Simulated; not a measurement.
**AlGaH (doublet): trial inputs and their diagnosis at distance Al1–Ga2 = 7.322 Å**

2 inputs are run for AlGaH (doublet) as typed; the log has to tell whether the result can be used and what must change.

Program: an electronic-structure code, Gaussian basis. Level of theory: the settings change from run to run. These are calculated values, not measurements.

15 further runs of the same task are left out: 14 that didn't finish, 1 set aside as unsound or not needed.

## Step 1: The system

The geometry derives from a PBE0/def2-TZVP stationary point (not a proven minimum). One bond is set to the value named and the two fragments are kept rigid. No spin-orbit coupling is included. 

3 atoms, charge 0, spin multiplicity 2.

Atoms are counted from 1 here; the program's logs count them from 0.

Bond lengths: Al1–H3 1.622 Å.

Geometry (Å):

```xyz
3
AlGaH
Al    0.0000    0.0000   -1.9001
Ga    0.0000    0.0000    5.4219
H     0.0000    0.0000   -3.5219
```

## Step 2: Try 1

in.yaml

```yaml
crystal:
  periodic: [false, false, false]
  atoms:
    - {symbol: Al, position_ang: [0.000000, 0.000000, -1.900067]}
    - {symbol: Ga, position_ang: [0.000000, 0.000000, 5.421933]}
    - {symbol: H, position_ang: [0.000000, 0.000000, -3.521867]}
basis:
  gaussian: {orbitals: 6-31G}
magnetization: {spin_polarized: false, initial_magnetization: 1}
hamiltonian: {xc: pbe0}
correlation: {method: sc_nevpt2, electrons: outside_noble_gas, active_space: {window: {electrons: 3, orbitals: 3}}}
accuracy: high
```

The run is started by

```bash
> dft run in.yaml --threads 1 --pin off --events-out ev --progress --plain --max-ram 2393MiB
```

Output:

```text
Error: invalid value for `correlation.active_space`: it starts from restricted Hartree–Fock orbitals; set hamiltonian.xc: hf without magnetization.spin_polarized
```

It took 0.03 s on 1 thread of Arm Neoverse V2, shared host.

What is wrong: The run was refused. An active space is asked on a functional's orbitals. Fix: start from Hartree-Fock.

## Step 3: Try 2

in.yaml

```yaml
crystal:
  periodic: [false, false, false]
  atoms:
    - {symbol: Al, position_ang: [0.000000, 0.000000, -1.900067]}
    - {symbol: Ga, position_ang: [0.000000, 0.000000, 5.421933]}
    - {symbol: H, position_ang: [0.000000, 0.000000, -3.521867]}
basis:
  gaussian: {orbitals: 6-31G}
magnetization: {spin_polarized: false, initial_magnetization: 1}
correlation: {method: ccsd(t), electrons: valence, diis_vectors: 4}
```

Same command.

Output:

```text
Error: YAML parse error: error: line 10 column 23: unknown variant `ccsd(t)`, expected one of mp2, rpa, ccsd, ccsd_t, bccd, bccd_t, ccsdt, ccsdt_q, ccsdt_q_b, ccsdtq, fci, sc_nevpt2, fic_nevpt4_sd, fic_mrcisd_q, fic_mrcisd_q_relaxed
  --> <input>:10:23
   |
 8 |   gaussian: {orbitals: 6-31G}
 9 | magnetization: {spin_polarized: false, initial_magnetization: 1}
10 | correlation: {method: ccsd(t), electrons: valence, diis_vectors: 4}
   |                       ^ unknown variant `ccsd(t)`, expected one of mp2, rpa, ccsd, ccsd_t, bccd, bccd_t, ccsdt, ccsdt_q, ccsdt_q_b, ccsdtq, fci, sc_nevpt2, fic_nevpt4_sd, fic_mrcisd_q, fic_mrcisd_q_relaxed
```

Run time: 0.03 s. Hardware: 1 thread of Arm Neoverse V2, shared host.

Diagnosis: The run was refused. The method's name isn't one that the program knows. To mend it, name one from the list in the message.

## Step 4: Summary

```csv
try,level,ended,cause,time
1,"NEVPT2(3,3)/6-31G",refused,an active space is asked on a functional's orbitals,0.03 s
2,'ccsd(t)'/6-31G,refused,the method's name isn't one that the program knows,0.03 s
```

2 refused.
